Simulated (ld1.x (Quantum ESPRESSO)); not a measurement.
**Pseudopotential generation for manganese: TM, BLYP**

Task: generate the file, and judge it by its errors in other configurations, its logarithmic derivatives, its ghosts and its cutoff.

Method: ld1.x (Quantum ESPRESSO) 7.5, BLYP, fully relativistic.

## 1. The atom and the settings

The settings as typed:

```json
{"element": "manganese (Mn, Z = 25)", "type": "norm-conserving Troullier–Martins (Kleinman–Bylander form)", "frozen core": "[Ar]", "valence charge": "7", "reference configuration": "3d5.5 4s1.5 4p0", "partial waves": "4s (bound): rc 1.90 bohr; 4p (bound, empty): rc 2.40 bohr; 3d (bound): rc 1.70 bohr; 4f channel at -0.05 Ry: rc 1.85 bohr", "local potential": "all-electron potential smoothed inside 1.70 bohr (lloc = -1)", "core correction": "a·sin(br)/r model core inside 1.20 bohr"}
```

The nodes and maxima of the atom's own shells, from an earlier all-electron run, set the scale for the radii.

All-electron outer shells of the reference configuration (BLYP, scalar-relativistic, ld1.x):

```json
{"shell": "3s", "level (eV)": "-83.28", "outermost node (bohr)": "0.34", "outermost maximum (bohr)": "0.74"}
{"shell": "3p", "level (eV)": "-52.15", "outermost node (bohr)": "0.31", "outermost maximum (bohr)": "0.75"}
{"shell": "3d", "level (eV)": "-4.80", "outermost node (bohr)": "–", "outermost maximum (bohr)": "0.76"}
{"shell": "4s", "level (eV)": "-4.53", "outermost node (bohr)": "1.06", "outermost maximum (bohr)": "2.57"}
{"shell": "4p", "level (eV)": "-1.08", "outermost node (bohr)": "1.17", "outermost maximum (bohr)": "3.65"}
```

## 2. The generation run

Mn.in reads:

```
 &input
   title='Mn', zed=25., rel=2, dft='BLYP', iswitch=3,
   config='[Ar] 3d5.5 4s1.5 4p0 4f-2', rel_dist='average',
   nld=7, rlderiv=2.60, eminld=-2.0, emaxld=5.0, deld=0.02
 /
 &inputp
   pseudotype=2, tm=.true., lloc=-1, rcloc=1.70,
   nlcc=.true., rcore=1.20,
   file_pseudopw='Mn.UPF', file_wfcaegen='ae.wfc', file_wfcncgen='nc.wfc', file_beta='beta', file_chi='chi'
 /
4
4S  1  0   1.50   0.00  1.90  1.90  0.0
4P  2  1   0.00   0.00  2.40  2.40  0.0
3D  3  2   5.50   0.00  1.70  1.70  0.0
4F  4  3  -2.00  -0.05  1.85  1.85  0.0
 &test
   configts(1)='3d5.5 4s1.5 4p0'
 /
```

Command:

```
ld1.x < Mn.in > Mn.out
```

Output in Mn.out (without the banner and most projector matrices):

```text
     Program LD1 v.7.5
     --------------------------- All-electron run ----------------------------

     Mn
     dirac relativistic calculation

     atomic number is 25.00
     dft =BLYP   lsd =0 sic =0 latt =0  beta=0.20 tr2=1.0E-14
     Exchange-correlation= BLYP
                           (   1   3   1   3   0   0   0)
     mesh =1187 r(mesh) = 100.09544 a.u. xmin = -7.00 dx = 0.01250
     1 Ry =  13.60569312 eV, c = 137.03599908

     n l j   nl                  e(Ry)          e(Ha)          e(eV)
     Spin orbit split results
     1 0 0.5 1S 1( 2.00)      -472.4597      -236.2298     -6428.1411
     2 0 0.5 2S 1( 2.00)       -54.4737       -27.2368      -741.1523
     2 1 0.5 2P 1( 2.00)       -46.6447       -23.3223      -634.6329
     2 1 1.5 2P 1( 4.00)       -45.8770       -22.9385      -624.1887
     3 0 0.5 3S 1( 2.00)        -6.1196        -3.0598       -83.2612
     3 1 0.5 3P 1( 2.00)        -3.8944        -1.9472       -52.9866
     3 1 1.5 3P 1( 4.00)        -3.8014        -1.9007       -51.7207
     3 2 1.5 3D 1( 2.20)        -0.3580        -0.1790        -4.8714
     3 2 2.5 3D 1( 3.30)        -0.3499        -0.1749        -4.7603
     4 0 0.5 4S 1( 1.50)        -0.3331        -0.1665        -4.5316
     4 1 0.5 4P 1( 0.00)        -0.0810        -0.0405        -1.1024
     4 1 1.5 4P 1( 0.00)        -0.0787        -0.0393        -1.0701
     Averaged results
     1 0     1S 1( 2.00)      -472.4597      -236.2298     -6428.1411
     2 0     2S 1( 2.00)       -54.4737       -27.2368      -741.1523
     2 1     2P 1( 6.00)       -46.1329       -23.0665      -627.6701
     3 0     3S 1( 2.00)        -6.1196        -3.0598       -83.2612
     3 1     3P 1( 6.00)        -3.8324        -1.9162       -52.1426
     3 2     3D 1( 5.50)        -0.3531        -0.1766        -4.8047
     4 0     4S 1( 1.50)        -0.3331        -0.1665        -4.5316
     4 1     4P 1( 0.00)        -0.0794        -0.0397        -1.0809

     final scf error:  3.5E-15 reached in  30 iterations

     Etot =   -2317.290393 Ry,   -1158.645197 Ha,  -31528.341965 eV

     Ekin =    2347.093265 Ry,    1173.546633 Ha,   31933.830696 eV
     Encl =   -5539.251630 Ry,   -2769.625815 Ha,  -75365.357812 eV
     Eh   =     979.602584 Ry,     489.801292 Ha,   13328.172142 eV
     Exc  =    -104.734612 Ry,     -52.367306 Ha,   -1424.986992 eV

     normalization and overlap integrals

     s(1S/1S) =  1.000000  <r> =   0.0609  <r2> =    0.0050  r(max) =   0.0400
     s(2S/2S) =  1.000000  <r> =   0.2793  <r2> =    0.0922  r(max) =   0.2331
     s(2P/2P) =  1.000000  <r> =   0.2451  <r2> =    0.0740  r(max) =   0.1861
     s(2P/2P) =  1.000000  <r> =   0.2480  <r2> =    0.0756  r(max) =   0.1885
     s(3S/3S) =  1.000000  <r> =   0.8538  <r2> =    0.8426  r(max) =   0.7361
     s(3P/3P) =  1.000000  <r> =   0.9024  <r2> =    0.9630  r(max) =   0.7454
     s(3P/3P) =  1.000000  <r> =   0.9118  <r2> =    0.9832  r(max) =   0.7547
     s(3D/3D) =  1.000000  <r> =   1.2924  <r2> =    2.3269  r(max) =   0.7642
     s(3D/3D) =  1.000000  <r> =   1.3012  <r2> =    2.3625  r(max) =   0.7642
     s(4S/4S) =  1.000000  <r> =   3.2023  <r2> =   11.9923  r(max) =   2.5693
     s(4P/4P) =  1.000000  <r> =   4.9115  <r2> =   29.3405  r(max) =   3.6460
     s(4P/4P) =  1.000000  <r> =   4.9730  <r2> =   30.0795  r(max) =   3.6918

     ------------------------ End of All-electron run ------------------------

     --------------------- Generating NC pseudopotential ---------------------

      Generating local potential from pseudized AE potential:
      Matching radius rcloc =   1.7000

      Local pseudo, rcloc= 1.701 Estimated cut-off energy=     8.55 Ry

      Computing core charge for nlcc:

       r > 1.21 : true rho core
       r < 1.21 : rho core = a sin(br)/r    a=   7.18  b=   2.14

      Integrated core pseudo-charge :   5.66

     Fully relativistic calculation: |psi|^2

     Wfc 4S LC norm =  0.99997371 SC norm =  0.00002400 missing  0.00000229

     Wfc 4P LC norm =  0.99998894 SC norm =  0.00001068 missing  0.00000037

     Wfc 4P LC norm =  0.99998921 SC norm =  0.00000784 missing  0.00000295

     Wfc 3D LC norm =  0.99984374 SC norm =  0.00015625 missing  0.00000001

     Wfc 3D LC norm =  0.99984509 SC norm =  0.00015373 missing  0.00000119

      Wfc   4S  rcut= 1.880  Using Troullier-Martins method

      Wfc   4P  rcut= 2.414  Using Troullier-Martins method

      Wfc   4P  rcut= 2.414  Using Troullier-Martins method

      Wfc   3D  rcut= 1.701  Using Troullier-Martins method

      Wfc   3D  rcut= 1.701  Using Troullier-Martins method

      Wfc   4F  rcut= 1.833  Using Troullier-Martins method

      Wfc   4F  rcut= 1.833  Using Troullier-Martins method

     ------------------- End of pseudopotential generation -------------------

     [... the all-electron block is printed once more ...]


     Computing logarithmic derivative in   2.58543
     Computing logarithmic derivative in   2.58543
     Computing the partial wave expansion
     R is outside the sphere for l=    0 j= 0.50
     R is outside the sphere for l=    1 j= 0.50
     R is outside the sphere for l=    1 j= 1.50
     R is outside the sphere for l=    2 j= 1.50
     R is outside the sphere for l=    2 j= 2.50
     R is outside the sphere for l=    3 j= 2.50
     R is outside the sphere for l=    3 j= 3.50

     ---------------------- Testing the pseudopotential ----------------------

     Mn
     dirac relativistic calculation

     atomic number is 25.00   valence charge is  7.00
     dft =BLYP   lsd =0 sic =0 latt =0  beta=0.20 tr2=1.0E-14
     mesh =1187 r(mesh) = 100.09544 xmin = -7.00 dx = 0.01250

     n l  j  nl             e AE (Ry)       e PS (Ry)    De AE-PS (Ry)
     3 2 1.5 3D   1( 2.20)       -0.35804       -0.35803       -0.00000
     3 2 2.5 3D   1( 3.30)       -0.34988       -0.34988        0.00001
     1 0 0.5 4S   1( 1.50)       -0.33306       -0.33306       -0.00000
     2 1 0.5 4P   1( 0.00)       -0.08102       -0.08102       -0.00000
     2 1 1.5 4P   1( 0.00)       -0.07865       -0.07865       -0.00000

     eps = 7.6E-15  iter =  7

     Etot =   -2317.290393 Ry,   -1158.645197 Ha,  -31528.341965 eV
     Etotps =   -36.656943 Ry,     -18.328471 Ha,    -498.743112 eV

     Ekin =      49.081116 Ry,      24.540558 Ha,     667.782600 eV
     Encl =     -73.871640 Ry,     -36.935820 Ha,   -1005.074860 eV
     Ehrt =      27.885951 Ry,      13.942976 Ha,     379.407695 eV
     Ecxc =     -16.240556 Ry,      -8.120278 Ha,    -220.964017 eV
     (Ecc =      -7.234248 Ry,      -3.617124 Ha,     -98.426960 eV)
     Epseu=     -23.511814 Ry,     -11.755907 Ha,    -319.894529 eV

     ---------------------- End of pseudopotential test ----------------------
```

Wall time 2.9 s (1 thread, shared host). (Generation and the later configuration tests together.)

(Part 1 of 2 ends here.)
